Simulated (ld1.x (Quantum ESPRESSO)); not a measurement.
**A TM potential for F, from input to tests**

Task: generate the file, and judge it by its errors in other configurations, its logarithmic derivatives, its ghosts and its cutoff.

Program: ld1.x (Quantum ESPRESSO) 7.5. Reference atom: LDA (PW92), scalar-relativistic, spherical and spin-unpolarised. All values are calculated.

**1. Settings**

The settings as typed:

* element: fluorine (F, Z = 9)
* type: norm-conserving Troullier–Martins (Kleinman–Bylander form)
* frozen core: [He]
* valence charge: 7
* reference configuration: 2s2 2p5
* partial waves: 2s (bound): rc 0.75 bohr; 3d channel at 0.1 Ry: rc 1.35 bohr; 2p (bound): rc 1.55 bohr
* local potential: the p channel
* core correction: not asked for

The outer shells as boxes (Hund's rule for the drawing; the calculation is spin-unpolarised):

```
[He] core
2s [↑↓]
2p [↑↓][↑↓][↑ ]
```

The nodes and maxima of the atom's own shells, from an earlier all-electron run, set the scale for the radii.

All-electron outer shells of the reference configuration (LDA (PW92), scalar-relativistic, ld1.x):

| shell | level (eV) | outermost node (bohr) | outermost maximum (bohr) |
| --- | --- | --- | --- |
| 1s | -658.94 | – | 0.12 |
| 2s | -29.65 | 0.24 | 0.77 |
| 2p | -11.30 | – | 0.71 |

**2. Generating the potential**

Contents of F.in:

```
 &input
   title='F', zed=9., rel=1, dft='PW', iswitch=3,
   config='[He] 2s2 2p5 3d-2',
   nld=3, rlderiv=1.70, eminld=-4.0, emaxld=5.0, deld=0.02
 /
 &inputp
   pseudotype=2, tm=.true., lloc=1,
   nlcc=.false.,
   file_pseudopw='F.UPF', file_wfcaegen='ae.wfc', file_wfcncgen='nc.wfc', file_beta='beta', file_chi='chi'
 /
3
2S  1  0   2.00   0.00  0.75  0.75  0.0
3D  3  2  -2.00   0.10  1.35  1.35  0.0
2P  2  1   5.00   0.00  1.55  1.55  0.0
 &test
   configts(1)='2s2 2p5'
 /
```

Launch:

```console
ld1.x < F.in > F.out
```

What the program wrote to F.out (without the banner and most projector matrices):

```text
     Program LD1 v.7.5
     --------------------------- All-electron run ----------------------------

     F
     scalar relativistic calculation

     atomic number is  9.00
     dft =PW   lsd =0 sic =0 latt =0  beta=0.20 tr2=1.0E-14
     Exchange-correlation= PW
                           (   1   4   0   0   0   0   0)
     mesh =1105 r(mesh) =  99.76081 a.u. xmin = -7.00 dx = 0.01250
     1 Ry =  13.60569312 eV, c = 137.03599908

     n l     nl                  e(Ry)          e(Ha)          e(eV)
     1 0     1S 1( 2.00)       -48.4315       -24.2158      -658.9448
     2 0     2S 1( 2.00)        -2.1792        -1.0896       -29.6490
     2 1     2P 1( 5.00)        -0.8302        -0.4151       -11.2953

     final scf error:  5.0E-15 reached in  40 iterations

     Etot =    -198.377594 Ry,     -99.188797 Ha,   -2699.064669 eV

     Ekin =     197.872565 Ry,      98.936283 Ha,    2692.193401 eV
     Encl =    -476.135291 Ry,    -238.067645 Ha,   -6478.150648 eV
     Eh   =      99.142751 Ry,      49.571376 Ha,    1348.905851 eV
     Exc  =     -19.257620 Ry,      -9.628810 Ha,    -262.013274 eV

     normalization and overlap integrals

     s(1S/1S) =  1.000000  <r> =   0.1772  <r2> =    0.0424  r(max) =   0.1154
     s(2S/2S) =  1.000000  <r> =   1.0100  <r2> =    1.2456  r(max) =   0.7713
     s(2P/2P) =  1.000000  <r> =   1.1044  <r2> =    1.6353  r(max) =   0.7066

     ------------------------ End of All-electron run ------------------------

     --------------------- Generating NC pseudopotential ---------------------

      Generating local pot.: lloc=1, matching radius rcloc =   1.5500

      Wfc   2S  rcut= 0.743  Using Troullier-Martins method

      Wfc   3D  rcut= 1.354  Using Troullier-Martins method

     ------------------- End of pseudopotential generation -------------------

     [... the all-electron block is printed once more ...]


     Computing logarithmic derivative in   1.70582
     Computing logarithmic derivative in   1.70582
     Computing the partial wave expansion
     R is outside the sphere for l=    0 j= 0.00
       no projector for channel:   1
     R is outside the sphere for l=    2 j= 0.00

     ---------------------- Testing the pseudopotential ----------------------

     F
     scalar relativistic calculation

     atomic number is  9.00   valence charge is  7.00
     dft =PW   lsd =0 sic =0 latt =0  beta=0.20 tr2=1.0E-14
     mesh =1105 r(mesh) =  99.76081 xmin = -7.00 dx = 0.01250

     n l     nl             e AE (Ry)        e PS (Ry)    De AE-PS (Ry)
     1 0     2S   1( 2.00)       -2.17916       -2.17923        0.00006
     2 1     2P   1( 5.00)       -0.83019       -0.83019        0.00000

     eps = 2.4E-15  iter = 14

     Etot =    -198.377594 Ry,     -99.188797 Ha,   -2699.064669 eV
     Etotps =   -47.275098 Ry,     -23.637549 Ha,    -643.210472 eV

     Ekin =      31.570452 Ry,      15.785226 Ha,     429.537884 eV
     Encl =    -116.695813 Ry,     -58.347906 Ha,   -1587.727416 eV
     Ehrt =      41.454507 Ry,      20.727254 Ha,     564.017307 eV
     Ecxc =      -8.610218 Ry,      -4.305109 Ha,    -117.147985 eV
     Epseu=       5.005973 Ry,       2.502987 Ha,      68.109738 eV

     ---------------------- End of pseudopotential test ----------------------
```

Run time: 1.7 s. Hardware: 1 thread, shared host. This counts the later configuration tests of the new file too.

Partial waves on a coarse radial grid (AE all-electron, PS pseudo):

```
r (bohr)   2p AE   2p PS
   0.078  0.0928  0.0311
   0.155  0.2682  0.1186
   0.232  0.4485  0.2509
   0.310  0.6050  0.4126
   0.388  0.7261  0.5806
   0.465  0.8109  0.7321
   0.542  0.8653  0.8532
   0.620  0.8949  0.9355
   0.698  0.9043  0.9757
   0.775  0.8984  0.9792
   0.852  0.8816  0.9558
   0.930  0.8565  0.9149
   1.008  0.8260  0.8659
   1.085  0.7923  0.8161
   1.162  0.7567  0.7685
   1.240  0.7196  0.7242
   1.318  0.6823  0.6835
   1.395  0.6459  0.6460
   1.472  0.6102  0.6102
   1.550  0.5751  0.5751
   1.628  0.5413  0.5413
   1.705  0.5093  0.5093
   1.782  0.4787  0.4787
   1.860  0.4492  0.4492
   1.938  0.4212  0.4212
   2.015  0.3950  0.3950
```

**3. Configuration tests**

Contents of F.test.in:

```
 &input
   title='F', zed=9., rel=1, dft='PW', iswitch=2,
   config='[He] 2s2 2p5 3d-2'
 /
 &test
   file_pseudo='F.UPF', nconf=10,
   configts(1)='2s2 2p5',
   configts(2)='2s2 2p4',
   configts(3)='2s2 2p3',
   configts(4)='2s2 2p2',
   configts(5)='2s2 2p1',
   configts(6)='2s1 2p5',
   configts(7)='2s1 2p6',
   configts(8)='2s2 2p5.3',
   configts(9)='2s2 2p5', lsdts(9)=1,
   configts(10)='2s2 2p4', lsdts(10)=1
 /
```

Launch:

```console
ld1.x < F.test.in > F.test.out
```

F.test.out, the pseudopotential blocks:

```text
     ---------------------- Testing the pseudopotential ----------------------

     F
     scalar relativistic calculation

     atomic number is  9.00   valence charge is  7.00
     dft =PW   lsd =0 sic =0 latt =0  beta=0.20 tr2=1.0E-14
     mesh =1105 r(mesh) =  99.76081 xmin = -7.00 dx = 0.01250

     n l     nl             e AE (Ry)        e PS (Ry)    De AE-PS (Ry)
     1 0     2S   1( 2.00)       -2.17916       -2.17923        0.00006
     2 1     2P   1( 5.00)       -0.83019       -0.83019        0.00000

     eps = 2.5E-15  iter = 14

     Etot =    -198.377594 Ry,     -99.188797 Ha,   -2699.064669 eV
     Etotps =   -47.275098 Ry,     -23.637549 Ha,    -643.210472 eV

     Ekin =      31.570452 Ry,      15.785226 Ha,     429.537884 eV
     Encl =    -116.695813 Ry,     -58.347906 Ha,   -1587.727416 eV
     Ehrt =      41.454507 Ry,      20.727254 Ha,     564.017307 eV
     Ecxc =      -8.610218 Ry,      -4.305109 Ha,    -117.147985 eV
     Epseu=       5.005973 Ry,       2.502987 Ha,      68.109738 eV

     ---------------------- End of pseudopotential test ----------------------

     ---------------------- Testing the pseudopotential ----------------------

     F
     [...]
     n l     nl             e AE (Ry)        e PS (Ry)    De AE-PS (Ry)
     1 0     2S   1( 2.00)       -3.46006       -3.47001        0.00995  !
     2 1     2P   1( 4.00)       -2.09172       -2.09104       -0.00068

     eps = 9.9E-15  iter = 11

     Etot =    -196.940115 Ry,     -98.470057 Ha,   -2679.506764 eV
     Etotps =   -45.836892 Ry,     -22.918446 Ha,    -623.642690 eV
     dEtot_ae =       1.437480 Ry
     dEtot_ps =       1.438206 Ry,   Delta E=      -0.000726 Ry

     [...]
     ---------------------- End of pseudopotential test ----------------------

     ---------------------- Testing the pseudopotential ----------------------

     F
     [...]
     n l     nl             e AE (Ry)        e PS (Ry)    De AE-PS (Ry)
     1 0     2S   1( 2.00)       -4.96952       -4.97998        0.01045  !
     2 1     2P   1( 3.00)       -3.61028       -3.58610       -0.02418  !

     eps = 2.2E-17  iter =  9

     Etot =    -194.109079 Ry,     -97.054540 Ha,   -2640.988564 eV
     Etotps =   -43.015304 Ry,     -21.507652 Ha,    -585.253027 eV
     dEtot_ae =       4.268515 Ry
     dEtot_ps =       4.259794 Ry,   Delta E=       0.008721 Ry

     [...]
     ---------------------- End of pseudopotential test ----------------------

     ---------------------- Testing the pseudopotential ----------------------

     F
     [...]
     n l     nl             e AE (Ry)        e PS (Ry)    De AE-PS (Ry)
     1 0     2S   1( 2.00)       -6.67111       -6.65680       -0.01431  !
     2 1     2P   1( 2.00)       -5.35437       -5.26125       -0.09312  !

     eps = 5.0E-15  iter =  7

     Etot =    -189.644761 Ry,     -94.822381 Ha,   -2580.248426 eV
     Etotps =   -38.604769 Ry,     -19.302384 Ha,    -525.244633 eV
     dEtot_ae =       8.732833 Ry
     dEtot_ps =       8.670329 Ry,   Delta E=       0.062504 Ry

     [...]
     ---------------------- End of pseudopotential test ----------------------

     ---------------------- Testing the pseudopotential ----------------------

     F
     [...]
     n l     nl             e AE (Ry)        e PS (Ry)    De AE-PS (Ry)
     1 0     2S   1( 2.00)       -8.54051       -8.46154       -0.07897  !
     2 1     2P   1( 1.00)       -7.30165       -7.07358       -0.22807  !

     eps = 3.7E-16  iter =  7

     Etot =    -183.332949 Ry,     -91.666474 Ha,   -2494.371840 eV
     Etotps =   -32.447080 Ry,     -16.223540 Ha,    -441.465016 eV
     dEtot_ae =      15.044645 Ry
     dEtot_ps =      14.828018 Ry,   Delta E=       0.216628 Ry

     [...]
     ---------------------- End of pseudopotential test ----------------------

     ---------------------- Testing the pseudopotential ----------------------

     F
     [...]
     n l     nl             e AE (Ry)        e PS (Ry)    De AE-PS (Ry)
     1 0     2S   1( 1.00)       -3.47299       -3.49207        0.01908  !
     2 1     2P   1( 5.00)       -2.09887       -2.11301        0.01414  !

     eps = 5.0E-15  iter = 11

     Etot =    -195.568878 Ry,     -97.784439 Ha,   -2660.850136 eV
     Etotps =   -44.457877 Ry,     -22.228939 Ha,    -604.880236 eV
     dEtot_ae =       2.808716 Ry
     dEtot_ps =       2.817220 Ry,   Delta E=      -0.008504 Ry

     [...]
     ---------------------- End of pseudopotential test ----------------------

     ---------------------- Testing the pseudopotential ----------------------

     F
     [...]
     n l     nl             e AE (Ry)        e PS (Ry)    De AE-PS (Ry)
     1 0     2S   1( 1.00)       -2.21471       -2.21632        0.00161
     2 1     2P   1( 6.00)       -0.86015       -0.86543        0.00528  !

     eps = 9.5E-15  iter = 12

     Etot =    -197.025824 Ry,     -98.512912 Ha,   -2680.672904 eV
     Etotps =   -45.925108 Ry,     -22.962554 Ha,    -624.842925 eV
     dEtot_ae =       1.351770 Ry
     dEtot_ps =       1.349990 Ry,   Delta E=       0.001780 Ry

     [...]
     ---------------------- End of pseudopotential test ----------------------

     ---------------------- Testing the pseudopotential ----------------------

     F
     [...]
     n l     nl             e AE (Ry)        e PS (Ry)    De AE-PS (Ry)
     1 0     2S   1( 2.00)       -1.84976       -1.84733       -0.00243
     2 1     2P   1( 5.30)       -0.51071       -0.50968       -0.00103

     eps = 5.4E-15  iter = 12

     Etot =    -198.577940 Ry,     -99.288970 Ha,   -2701.790515 eV
     Etotps =   -47.475306 Ry,     -23.737653 Ha,    -645.934446 eV
     dEtot_ae =      -0.200346 Ry
     dEtot_ps =      -0.200208 Ry,   Delta E=      -0.000138 Ry

     [...]
     ---------------------- End of pseudopotential test ----------------------

     ---------------------- Testing the pseudopotential ----------------------

     F
     [...]
     n l     nl             e AE (Ry)        e PS (Ry)    De AE-PS (Ry)
     1 0     2S   1( 1.00)       -2.23352       -2.23794        0.00442
     2 1     2P   1( 3.00)       -0.88314       -0.88518        0.00203
     1 0     2S   2( 1.00)       -2.11374       -2.10895       -0.00479
     2 1     2P   2( 2.00)       -0.76702       -0.76492       -0.00211

     eps = 5.8E-15  iter = 14

     Etot =    -198.406610 Ry,     -99.203305 Ha,   -2699.459451 eV
     Etotps =   -47.305139 Ry,     -23.652570 Ha,    -643.619210 eV
     dEtot_ae =      -0.029016 Ry
     dEtot_ps =      -0.030042 Ry,   Delta E=       0.001026 Ry

     [...]
     ---------------------- End of pseudopotential test ----------------------

     ---------------------- Testing the pseudopotential ----------------------

     F
     [...]
     n l     nl             e AE (Ry)        e PS (Ry)    De AE-PS (Ry)
     1 0     2S   1( 1.00)       -3.57113       -3.59117        0.02004  !
     2 1     2P   1( 3.00)       -2.20563       -2.20960        0.00397
     1 0     2S   2( 1.00)       -3.29539       -3.29305       -0.00234
     2 1     2P   2( 1.00)       -1.92429       -1.91916       -0.00513  !

     eps = 8.9E-16  iter = 14

     Etot =    -197.080076 Ry,     -98.540038 Ha,   -2681.411028 eV
     Etotps =   -45.981155 Ry,     -22.990578 Ha,    -625.605487 eV
     dEtot_ae =       1.297519 Ry
     dEtot_ps =       1.293943 Ry,   Delta E=       0.003576 Ry

     [...]
     ---------------------- End of pseudopotential test ----------------------
```

The tests as a table, with energies relative to 2s2 2p5. Spin-polarised rows fill open shells by Hund's rule and count from the unpolarised reference.

| valence configuration | charge | ΔE all-electron (eV) | error AE − PS (meV) |
| --- | --- | --- | --- |
| 2s2 2p4 | +1 | 19.558 | -9.9 |
| 2s2 2p3 | +2 | 58.076 | +119 |
| 2s2 2p2 | +3 | 118.816 | +850 |
| 2s2 2p1 | +4 | 204.693 | +2947 |
| 2s1 2p5 | +1 | 38.215 | -116 |
| 2s1 2p6 | 0 | 18.392 | +24 |
| 2s2 2p5.3 | -0.3 | -2.726 | -1.9 |
| 2s2 2p5 (spin-polarised) | 0 | -0.395 | +14 |
| 2s2 2p4 (spin-polarised) | +1 | 17.654 | +49 |

**4. Logarithmic derivatives**

Taken from the files of the generation run. The phase is arctan(r·u′/u) with u = r·R, unwrapped, with energies in Ry. A pole is an energy at which the radial function vanishes at the test radius. The pseudo phase is shifted by a multiple of π to meet the all-electron one at the reference energy. Levels narrower than the energy grid can be missing from the poles. The last column is the largest difference on the grid between −1 and +1 Ry.

```tsv
channel	radius (bohr)	reference (Ry)	poles AE	poles PS	window around the reference with phases within 0.05 rad (Ry)	largest difference near zero (rad)
s	1.71	-2.18	-1.44	-1.42	below 2.0	0.020
p	1.71	-0.83	-0.04	-0.01	below 1.9	0.020
d	1.71	0.10	none	none	the whole range	0.000
```

Phases (rad) along the scan:

```
E (Ry)    p AE    p PS    s AE    s PS
 -4.00   1.253   1.257   1.143   1.148
 -3.52   1.223   1.228   1.035   1.042
 -3.04   1.183   1.189   0.772   0.782
 -2.56   1.121   1.128  -0.200  -0.192
 -2.08   1.010   1.020  -1.236  -1.235
 -1.60   0.747   0.761  -1.521  -1.518
 -1.12  -0.166  -0.158  -1.640  -1.635
 -0.64  -1.216  -1.215  -1.712  -1.704
 -0.16  -1.529  -1.521  -1.767  -1.756
  0.32  -1.663  -1.650  -1.816  -1.801
  0.80  -1.748  -1.728  -1.865  -1.845
  1.28  -1.819  -1.789  -1.921  -1.892
  1.76  -1.888  -1.845  -1.988  -1.948
  2.24  -1.968  -1.904  -2.075  -2.017
  2.72  -2.071  -1.972  -2.199  -2.108
  3.20  -2.219  -2.058  -2.385  -2.238
  3.68  -2.454  -2.175  -2.679  -2.436
  4.16  -2.838  -2.346  -3.111  -2.743
  4.64  -3.361  -2.611  -3.580  -3.177
```

**5. Cutoff and ghost test in a Bessel basis**

This step uses the generator's waves and projectors in a separate script. Basis: spherical Bessel functions vanishing at 20 bohr, q² up to the cutoff; potential fixed at the reference.

All-electron valence levels (Ry): 2s -2.1792, 2p -0.8302. The lowest levels of each channel (Ry) by cutoff; the last column sums, over occupied levels, occupation times the distance from the level at 400 Ry. A positive value at high cutoff is not a bound level.

```
cutoff (Ry)     s #1    d #1     p #1    f #1  Σ f·Δε (mRy)
          8  -1.9191  0.0533  -0.0044  0.0953        4649.1
         18  -2.0163  0.0533  -0.2324  0.0953        3314.6
         30  -2.0343  0.0533  -0.6163  0.0953        1359.0
         50  -2.1171  0.0533  -0.8154  0.0953         198.1
         80  -2.1670  0.0533  -0.8298  0.0953          26.1
        110  -2.1747  0.0533  -0.8300  0.0953           9.5
        120  -2.1748  0.0533  -0.8301  0.0953           9.1
        180  -2.1769  0.0533  -0.8302  0.0953           4.5
        230  -2.1787  0.0533  -0.8302  0.0953           0.9
        300  -2.1791  0.0533  -0.8302  0.0953           0.2
        400  -2.1791  0.0533  -0.8302  0.0953           0.0
```

The sum stays within 10 mRy from 110 Ry and within 1 mRy from 230 Ry. The sum leaves out empty levels, which can need more. Ghost test: no level below the all-electron spectrum of its channel (s, d, p, f tested).

**6. Outcome**

| quantity | value |
| --- | --- |
| cutoffs for 10 and 1 mRy, occupied levels | 110 Ry and 230 Ry |
| bound ghosts | none found |
| largest test error (AE − PS), unpolarised tests | +2947 meV, for 2s2 2p1 |
| largest phase difference near zero energy, channels read | 0.020 rad |

In words: The worst unpolarised test, 2s2 2p1, is off by 2947 meV on 204.7 eV; by total energies transferability rates as poor. That test lies far up in energy; among those under 40 eV, nearer to bonding, the largest error is 116 meV. The potential is hard: the looser tolerance needs 110 Ry. The slowest occupied level is 2s: taken alone it needs 230 Ry to come within 1 mRy, against 70 Ry for 2p. It is free of bound ghosts as far as tested. Near zero energy the phases of the channels with partial waves agree within 0.020 rad.
